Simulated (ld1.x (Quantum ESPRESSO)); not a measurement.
# Nb: generating and testing a TM potential

Do these settings give a usable potential? It is generated, then checked for transferability, scattering, ghosts and hardness.

Program: ld1.x (Quantum ESPRESSO) 7.5. Reference atom: PBE, scalar-relativistic, spherical and spin-unpolarised. All values are calculated.

### 1 Starting point

The settings as typed:

```json
{
  "element": "niobium (Nb, Z = 41)",
  "type": "norm-conserving Troullier–Martins (Kleinman–Bylander form)",
  "frozen core": "[Kr]",
  "valence charge": "5",
  "reference configuration": "4d4 5s1 5p0",
  "partial waves": "5s (bound): rc 3.30 bohr; 5p (bound, empty): rc 4.20 bohr; 4d (bound): rc 2.65 bohr",
  "local potential": "the d channel",
  "core correction": "a·sin(br)/r model core inside 2.00 bohr"
}
```

### 2 Generating the potential

Nb.in reads:

```
 &input
   title='Nb', zed=41., rel=1, dft='PBE', iswitch=3,
   config='[Kr] 4d4 5s1 5p0',
   nld=3, rlderiv=4.55, eminld=-2.0, emaxld=5.0, deld=0.02
 /
 &inputp
   pseudotype=2, tm=.true., lloc=2,
   nlcc=.true., rcore=2.00,
   file_pseudopw='Nb.UPF', file_wfcaegen='ae.wfc', file_wfcncgen='nc.wfc', file_beta='beta', file_chi='chi'
 /
3
5S  1  0   1.00   0.00  3.30  3.30  0.0
5P  2  1   0.00   0.00  4.20  4.20  0.0
4D  3  2   4.00   0.00  2.65  2.65  0.0
 &test
   configts(1)='4d4 5s1 5p0'
 /
```

Launch:

```sh
$ ld1.x < Nb.in > Nb.out
```

Output in Nb.out (without the banner and most projector matrices):

```text
     Program LD1 v.7.5
     --------------------------- All-electron run ----------------------------

     Nb
     scalar relativistic calculation

     atomic number is 41.00
     dft =PBE   lsd =0 sic =0 latt =0  beta=0.20 tr2=1.0E-14
     Exchange-correlation= PBE
                           (   1   4   3   4   0   0   0)
     mesh =1227 r(mesh) = 100.62774 a.u. xmin = -7.00 dx = 0.01250
     1 Ry =  13.60569312 eV, c = 137.03599908

     n l     nl                  e(Ry)          e(Ha)          e(eV)
     1 0     1S 1( 2.00)     -1382.4059      -691.2029    -18808.5898
     2 0     2S 1( 2.00)      -193.3636       -96.6818     -2630.8458
     2 1     2P 1( 6.00)      -172.6539       -86.3269     -2349.0758
     3 0     3S 1( 2.00)       -32.2625       -16.1312      -438.9531
     3 1     3P 1( 6.00)       -25.4924       -12.7462      -346.8419
     4 0     4S 1( 2.00)        -4.2918        -2.1459       -58.3934
     4 1     4P 1( 6.00)        -2.5372        -1.2686       -34.5207
     3 2     3D 1(10.00)       -14.4271        -7.2136      -196.2913
     4 2     4D 1( 4.00)        -0.2234        -0.1117        -3.0401
     5 0     5S 1( 1.00)        -0.2927        -0.1463        -3.9817
     5 1     5P 1( 0.00)        -0.0816        -0.0408        -1.1108

     final scf error:  2.7E-15 reached in  33 iterations

     Etot =   -7639.229153 Ry,   -3819.614576 Ha, -103937.007546 eV

     Ekin =    7865.606760 Ry,    3932.803380 Ha,  107017.031802 eV
     Encl =  -18404.451792 Ry,   -9202.225896 Ha, -250405.323176 eV
     Eh   =    3136.952470 Ry,    1568.476235 Ha,   42680.412646 eV
     Exc  =    -237.336591 Ry,    -118.668295 Ha,   -3229.128818 eV

     normalization and overlap integrals

     s(1S/1S) =  1.000000  <r> =   0.0361  <r2> =    0.0018  r(max) =   0.0235
     s(2S/2S) =  1.000000  <r> =   0.1580  <r2> =    0.0294  r(max) =   0.1335
     s(2P/2P) =  1.000000  <r> =   0.1377  <r2> =    0.0232  r(max) =   0.1066
     s(3S/3S) =  1.000000  <r> =   0.4432  <r2> =    0.2251  r(max) =   0.3961
     s(3P/3P) =  1.000000  <r> =   0.4458  <r2> =    0.2314  r(max) =   0.3912
     s(4S/4S) =  1.000000  <r> =   1.1592  <r2> =    1.5246  r(max) =   1.0371
     s(4P/4P) =  1.000000  <r> =   1.3033  <r2> =    1.9519  r(max) =   1.1179
     s(3D/3D) =  1.000000  <r> =   0.4330  <r2> =    0.2261  r(max) =   0.3325
     s(4D/4D) =  1.000000  <r> =   2.2153  <r2> =    6.2771  r(max) =   1.4902
     s(5S/5S) =  1.000000  <r> =   3.7295  <r2> =   16.0135  r(max) =   3.0769
     s(5P/5P) =  1.000000  <r> =   5.4740  <r2> =   35.3447  r(max) =   4.2585

     ------------------------ End of All-electron run ------------------------

     --------------------- Generating NC pseudopotential ---------------------

      Generating local pot.: lloc=2, matching radius rcloc =   2.6500

      Computing core charge for nlcc:

       r > 2.01 : true rho core
       r < 2.01 : rho core = a sin(br)/r    a=   1.89  b=   1.35

      Integrated core pseudo-charge :   3.56

      Wfc   5S  rcut= 3.275  Using Troullier-Martins method

      Wfc   5P  rcut= 4.206  Using Troullier-Martins method

     ------------------- End of pseudopotential generation -------------------

     [... the all-electron block is printed once more ...]


     Computing logarithmic derivative in   4.56171
     Computing logarithmic derivative in   4.56171
     Computing the partial wave expansion
     R is outside the sphere for l=    0 j= 0.00
     R is outside the sphere for l=    1 j= 0.00
       no projector for channel:   2

     ---------------------- Testing the pseudopotential ----------------------

     Nb
     scalar relativistic calculation

     atomic number is 41.00   valence charge is  5.00
     dft =PBE   lsd =0 sic =0 latt =0  beta=0.20 tr2=1.0E-14
     mesh =1227 r(mesh) = 100.62774 xmin = -7.00 dx = 0.01250

     n l     nl             e AE (Ry)        e PS (Ry)    De AE-PS (Ry)
     3 2     4D   1( 4.00)       -0.22345       -0.22345        0.00000
     1 0     5S   1( 1.00)       -0.29265       -0.29265        0.00000
     2 1     5P   1( 0.00)       -0.08164       -0.08164        0.00000

     eps = 3.7E-15  iter = 11

     Etot =   -7639.229153 Ry,   -3819.614576 Ha, -103937.007546 eV
     Etotps =   -12.602454 Ry,      -6.301227 Ha,    -171.465124 eV

     Ekin =      11.597059 Ry,       5.798529 Ha,     157.786020 eV
     Encl =     -27.334848 Ry,     -13.667424 Ha,    -371.909549 eV
     Ehrt =       9.142540 Ry,       4.571270 Ha,     124.390593 eV
     Ecxc =      -6.318570 Ry,      -3.159285 Ha,     -85.968519 eV
     (Ecc =      -2.700245 Ry,      -1.350122 Ha,     -36.738701 eV)
     Epseu=       0.311365 Ry,       0.155682 Ha,       4.236331 eV

     ---------------------- End of pseudopotential test ----------------------
```

Run time: 1.2 s. Hardware: 1 thread of Neoverse-V2, shared host. (Generation and the later configuration tests together.)

Partial waves on a coarse radial grid (AE all-electron, PS pseudo):

```csv
r (bohr),4d AE,4d PS,5s AE,5s PS
0.210,-0.2840,0.0102,0.0497,0.0183
0.420,-0.2007,0.0738,0.1118,0.0381
0.630,0.1213,0.2104,-0.1319,0.0611
0.840,0.4017,0.3928,-0.2584,0.0891
1.050,0.5810,0.5651,-0.2269,0.1240
1.260,0.6700,0.6795,-0.1046,0.1675
1.470,0.6967,0.7222,0.0468,0.2207
1.680,0.6858,0.7093,0.1918,0.2828
1.890,0.6544,0.6677,0.3148,0.3508
2.100,0.6131,0.6177,0.4111,0.4189
2.310,0.5682,0.5689,0.4820,0.4801
2.520,0.5230,0.5230,0.5304,0.5278
2.730,0.4794,0.4794,0.5599,0.5589
2.940,0.4382,0.4382,0.5742,0.5740
3.150,0.3997,0.3997,0.5762,0.5762
3.360,0.3641,0.3641,0.5685,0.5685
3.570,0.3311,0.3311,0.5536,0.5536
3.780,0.3008,0.3008,0.5331,0.5331
3.990,0.2730,0.2730,0.5089,0.5089
4.200,0.2476,0.2476,0.4821,0.4821
4.410,0.2243,0.2243,0.4538,0.4538
4.620,0.2031,0.2031,0.4249,0.4249
4.830,0.1838,0.1838,0.3960,0.3960
5.040,0.1664,0.1664,0.3677,0.3677
5.250,0.1505,0.1505,0.3403,0.3403
5.460,0.1362,0.1362,0.3140,0.3140
```

### 3 Configuration tests

Nb.test.in reads:

```
 &input
   title='Nb', zed=41., rel=1, dft='PBE', iswitch=2,
   config='[Kr] 4d4 5s1 5p0'
 /
 &test
   file_pseudo='Nb.UPF', nconf=8,
   configts(1)='4d4 5s1 5p0',
   configts(2)='4d4 5s0 5p0',
   configts(3)='4d3 5s0 5p0',
   configts(4)='4d2 5s0 5p0',
   configts(5)='4d4.5 5s0.5 5p0',
   configts(6)='4d1 5s0 5p0',
   configts(7)='4d3 5s2 5p0',
   configts(8)='4d4 5s0.5 5p0'
 /
```

Launch:

```sh
$ ld1.x < Nb.test.in > Nb.test.out
```

Nb.test.out, the pseudopotential blocks, each with the warnings that came before it:

```text
     ---------------------- Testing the pseudopotential ----------------------

     Nb
     scalar relativistic calculation

     atomic number is 41.00   valence charge is  5.00
     dft =PBE   lsd =0 sic =0 latt =0  beta=0.20 tr2=1.0E-14
     mesh =1227 r(mesh) = 100.62774 xmin = -7.00 dx = 0.01250

     n l     nl             e AE (Ry)        e PS (Ry)    De AE-PS (Ry)
     3 2     4D   1( 4.00)       -0.22345       -0.22345        0.00000
     1 0     5S   1( 1.00)       -0.29265       -0.29265        0.00000
     2 1     5P   1( 0.00)       -0.08164       -0.08164        0.00000

     eps = 3.9E-15  iter = 11

     Etot =   -7639.229153 Ry,   -3819.614576 Ha, -103937.007546 eV
     Etotps =   -12.602454 Ry,      -6.301227 Ha,    -171.465124 eV

     Ekin =      11.597059 Ry,       5.798529 Ha,     157.786020 eV
     Encl =     -27.334848 Ry,     -13.667424 Ha,    -371.909549 eV
     Ehrt =       9.142540 Ry,       4.571270 Ha,     124.390593 eV
     Ecxc =      -6.318570 Ry,      -3.159285 Ha,     -85.968519 eV
     (Ecc =      -2.700245 Ry,      -1.350122 Ha,     -36.738701 eV)
     Epseu=       0.311365 Ry,       0.155682 Ha,       4.236331 eV

     ---------------------- End of pseudopotential test ----------------------

     Warning: n=2, l=1 expected 0 nodes, found 1
     ---------------------- Testing the pseudopotential ----------------------

     Nb
     [...]
     n l     nl             e AE (Ry)        e PS (Ry)    De AE-PS (Ry)
     3 2     4D   1( 4.00)       -0.68415       -0.68350       -0.00065
     1 0     5S   1( 0.00)       -0.69244       -0.69410        0.00166
     2 1     5P   1( 0.00)       -0.42277       -0.50091        0.07813  !

     eps = 5.8E-17  iter = 12

     Etot =   -7638.741336 Ry,   -3819.370668 Ha, -103930.370459 eV
     Etotps =   -12.113826 Ry,      -6.056913 Ha,    -164.816995 eV
     dEtot_ae =       0.487817 Ry
     dEtot_ps =       0.488628 Ry,   Delta E=      -0.000812 Ry

     [...]
     ---------------------- End of pseudopotential test ----------------------

     ---------------------- Testing the pseudopotential ----------------------

     Nb
     [...]
     n l     nl             e AE (Ry)        e PS (Ry)    De AE-PS (Ry)
     3 2     4D   1( 3.00)       -1.40379       -1.41676        0.01297  !
     1 0     5S   1( 0.00)       -1.24362       -1.24901        0.00538  !
     2 1     5P   1( 0.00)       -0.89815       -0.89815        0.00000

     eps = 8.7E-15  iter =  8

     Etot =   -7637.709395 Ry,   -3818.854697 Ha, -103916.330190 eV
     Etotps =   -11.076977 Ry,      -5.538488 Ha,    -150.709946 eV
     dEtot_ae =       1.519758 Ry
     dEtot_ps =       1.525477 Ry,   Delta E=      -0.005720 Ry

     [...]
     ---------------------- End of pseudopotential test ----------------------

     Warning: n=1, l=0 expected 0 nodes, found 1
     ---------------------- Testing the pseudopotential ----------------------

     Nb
     [...]
     n l     nl             e AE (Ry)        e PS (Ry)    De AE-PS (Ry)
     3 2     4D   1( 2.00)       -2.24874       -2.28665        0.03790  !
     1 0     5S   1( 0.00)       -1.87832       -2.11718        0.23886  !
     2 1     5P   1( 0.00)       -1.46106       -1.46106        0.00000

     eps = 6.7E-15  iter =  7

     Etot =   -7635.892190 Ry,   -3817.946095 Ha, -103891.605858 eV
     Etotps =    -9.234902 Ry,      -4.617451 Ha,    -125.647246 eV
     dEtot_ae =       3.336963 Ry
     dEtot_ps =       3.367552 Ry,   Delta E=      -0.030589 Ry

     [...]
     ---------------------- End of pseudopotential test ----------------------

     ---------------------- Testing the pseudopotential ----------------------

     Nb
     [...]
     n l     nl             e AE (Ry)        e PS (Ry)    De AE-PS (Ry)
     3 2     4D   1( 4.50)       -0.17735       -0.17621       -0.00114
     1 0     5S   1( 0.50)       -0.27163       -0.27296        0.00133
     2 1     5P   1( 0.00)       -0.07193       -0.07296        0.00103

     eps = 1.0E-14  iter = 12

     Etot =   -7639.188137 Ry,   -3819.594068 Ha, -103936.449497 eV
     Etotps =   -12.560707 Ry,      -6.280354 Ha,    -170.897128 eV
     dEtot_ae =       0.041016 Ry
     dEtot_ps =       0.041747 Ry,   Delta E=      -0.000731 Ry

     [...]
     ---------------------- End of pseudopotential test ----------------------

     ---------------------- Testing the pseudopotential ----------------------

     Nb
     [...]
     n l     nl             e AE (Ry)        e PS (Ry)    De AE-PS (Ry)
     3 2     4D   1( 1.00)       -3.19116       -3.25564        0.06448  !
     1 0     5S   1( 0.00)       -2.57904       -2.57904        0.00000
     2 1     5P   1( 0.00)       -2.09353       -2.09353        0.00000

     eps = 5.0E-18  iter =  7

     Etot =   -7633.179652 Ry,   -3816.589826 Ha, -103854.699896 eV
     Etotps =    -6.470723 Ry,      -3.235362 Ha,     -88.038673 eV
     dEtot_ae =       6.049501 Ry
     dEtot_ps =       6.131731 Ry,   Delta E=      -0.082230 Ry

     [...]
     ---------------------- End of pseudopotential test ----------------------

     ---------------------- Testing the pseudopotential ----------------------

     Nb
     [...]
     n l     nl             e AE (Ry)        e PS (Ry)    De AE-PS (Ry)
     3 2     4D   1( 3.00)       -0.34067       -0.34817        0.00750  !
     1 0     5S   1( 2.00)       -0.34423       -0.34283       -0.00139
     2 1     5P   1( 0.00)       -0.10730       -0.10730        0.00000

     eps = 8.6E-16  iter = 23

     Etot =   -7639.267089 Ry,   -3819.633544 Ha, -103937.523696 eV
     Etotps =   -12.636561 Ry,      -6.318281 Ha,    -171.929174 eV
     dEtot_ae =      -0.037936 Ry
     dEtot_ps =      -0.034107 Ry,   Delta E=      -0.003829 Ry

     [...]
     ---------------------- End of pseudopotential test ----------------------

     ---------------------- Testing the pseudopotential ----------------------

     Nb
     [...]
     n l     nl             e AE (Ry)        e PS (Ry)    De AE-PS (Ry)
     3 2     4D   1( 4.00)       -0.44328       -0.44277       -0.00051
     1 0     5S   1( 0.50)       -0.48563       -0.48629        0.00065
     2 1     5P   1( 0.00)       -0.24426       -0.24426        0.00000

     eps = 3.6E-16  iter = 12

     Etot =   -7639.035245 Ry,   -3819.517623 Ha, -103934.369304 eV
     Etotps =   -12.408350 Ry,      -6.204175 Ha,    -168.824205 eV
     dEtot_ae =       0.193907 Ry
     dEtot_ps =       0.194104 Ry,   Delta E=      -0.000197 Ry

     [...]
     ---------------------- End of pseudopotential test ----------------------
```

The tests as a table, with energies relative to 4d4 5s1 5p0. A star marks tests that logged a warning.

| valence configuration | charge | ΔE all-electron (eV) | error AE − PS (meV) |
| --- | --- | --- | --- |
| 4d4 5s0 5p0 * | +1 | 6.637 | -11 |
| 4d3 5s0 5p0 | +2 | 20.677 | -78 |
| 4d2 5s0 5p0 * | +3 | 45.402 | -416 |
| 4d4.5 5s0.5 5p0 | 0 | 0.558 | -9.9 |
| 4d1 5s0 5p0 | +4 | 82.308 | -1119 |
| 4d3 5s2 5p0 | 0 | -0.516 | -52 |
| 4d4 5s0.5 5p0 | +0.5 | 2.638 | -2.7 |

### 4 Logarithmic derivatives

Taken from the files of the generation run. The phase is arctan(r·u′/u) with u = r·R, unwrapped, with energies in Ry. A pole is an energy at which the radial function vanishes at the test radius. The pseudo phase is shifted by a multiple of π to meet the all-electron one at the reference energy. Levels narrower than the energy grid can be missing from the poles. The last column is the largest difference on the grid between −1 and +1 Ry.

| channel | radius (bohr) | reference (Ry) | poles AE | poles PS | window around the reference with phases within 0.05 rad (Ry) | largest difference near zero (rad) |
| --- | --- | --- | --- | --- | --- | --- |
| s | 4.56 | -0.29 | 0.02, 2.50 | 0.02, 2.22, 4.76 | below 0.8 | 0.084 |
| p | 4.56 | -0.08 | 0.51, 3.13 | -0.41, 0.52, 3.03 | -0.4 to 1.4 | 3.139 |
| d | 4.56 | -0.22 | -0.17, 1.51, 4.36 | -0.17, 1.56, 4.57 | below 0.5 | 0.068 |

Phases (rad) along the scan:

| E (Ry) | p AE | p PS | d AE | d PS |
| --- | --- | --- | --- | --- |
| -2.00 | 1.407 | 4.548 | 1.416 | 1.416 |
| -1.52 | 1.378 | 4.519 | 1.393 | 1.393 |
| -1.04 | 1.327 | 4.467 | 1.355 | 1.355 |
| -0.56 | 1.192 | 4.324 | 1.260 | 1.260 |
| -0.08 | -0.200 | -0.200 | -1.752 | -1.751 |
| 0.40 | -1.517 | -1.512 | -2.364 | -2.342 |
| 0.88 | -1.705 | -1.696 | -4.386 | -4.362 |
| 1.36 | -2.008 | -1.974 | -4.672 | -4.660 |
| 1.84 | -4.115 | -4.084 | -4.788 | -4.772 |
| 2.32 | -4.567 | -4.573 | -4.950 | -4.901 |
| 2.80 | -4.670 | -4.679 | -6.373 | -5.535 |
| 3.28 | -4.729 | -4.744 | -7.647 | -7.552 |
| 3.76 | -4.784 | -4.816 | -7.782 | -7.752 |
| 4.24 | -4.870 | -4.997 | -7.842 | -7.822 |
| 4.72 | -5.202 | -7.129 | -7.888 | -7.867 |

### 5 Cutoff and ghost test in a Bessel basis

A separate test, outside the generator: the pseudo-atom's Hamiltonian at the reference potential is diagonalised in spherical Bessel functions j_l(qr) that vanish at 20 bohr, with q² up to the cutoff.

All-electron valence levels (Ry): 5s -0.2927, 5p -0.0816, 4d -0.2235. The lowest levels of each channel (Ry) by cutoff; the last column sums, over occupied levels, occupation times the distance from the level at 400 Ry. A positive value at high cutoff is not a bound level.

| cutoff (Ry) | s #1 | s #2 | p #1 | p #2 | d #1 | f #1 | Σ f·Δε (mRy) |
| --- | --- | --- | --- | --- | --- | --- | --- |
| 8 | -2.0155 | -0.2912 | -0.0816 | 0.0482 | -0.0180 | 0.1018 | 823.3 |
| 10 | -2.4914 | -0.2921 | -0.0816 | 0.0479 | -0.0653 | 0.1018 | 633.2 |
| 15 | -2.9266 | -0.2926 | -0.2712 | -0.0816 | -0.1641 | 0.1018 | 237.6 |
| 18 | -3.0049 | -0.2926 | -0.3487 | -0.0816 | -0.2050 | 0.1018 | 74.0 |
| 21 | -3.0166 | -0.2926 | -0.3896 | -0.0816 | -0.2168 | 0.1018 | 26.6 |
| 25 | -3.0190 | -0.2926 | -0.4117 | -0.0816 | -0.2216 | 0.1018 | 7.5 |
| 30 | -3.0192 | -0.2927 | -0.4150 | -0.0816 | -0.2233 | 0.1018 | 0.6 |
| 35 | -3.0195 | -0.2927 | -0.4151 | -0.0816 | -0.2234 | 0.1018 | 0.2 |
| 40 | -3.0199 | -0.2927 | -0.4152 | -0.0816 | -0.2234 | 0.1018 | 0.2 |
| 400 | -3.0202 | -0.2927 | -0.4155 | -0.0816 | -0.2235 | 0.1018 | 0.0 |

The sum stays within 10 mRy from 25 Ry and within 1 mRy from 30 Ry. The sum leaves out empty levels, which can need more. Ghost test: ghost states, bound below the all-electron valence or empty levels of the same l: s at -41.1 eV, p at -5.7 eV.

### 6 Summary of results

| quantity | value |
| --- | --- |
| cutoffs for 10 and 1 mRy, occupied levels | 25 Ry and 30 Ry |
| bound ghosts | s at -41.09 eV, p at -5.65 eV |
| largest test error (AE − PS) | -1119 meV, for 4d1 5s0 5p0 |
| largest phase difference near zero energy, channels read | 3.139 rad |

**Reading.** It has a bound ghost (s, p), a state that the atom doesn't have, and that rules the file out. By total energies transferability is poor: the largest error is 1119 meV on 82.3 eV, for 4d1 5s0 5p0. That test lies far up in energy; among those under 40 eV, nearer to bonding, the largest error is 78 meV. By its cutoff, 25 Ry for the looser tolerance, it is soft on the atom at that tolerance. The slowest occupied level is 4d: taken alone it needs 30 Ry to come within 1 mRy, against 10 Ry for 5s. Near zero energy the largest phase difference among the channels read is 3.14 rad, in the p channel. A step near π is an extra or missing state, not a misfit of shape. The pseudo curves have a pole with no partner nearby in the atom's: p at -0.41 Ry. These are tests on the free atom; a crystal test is still owed.
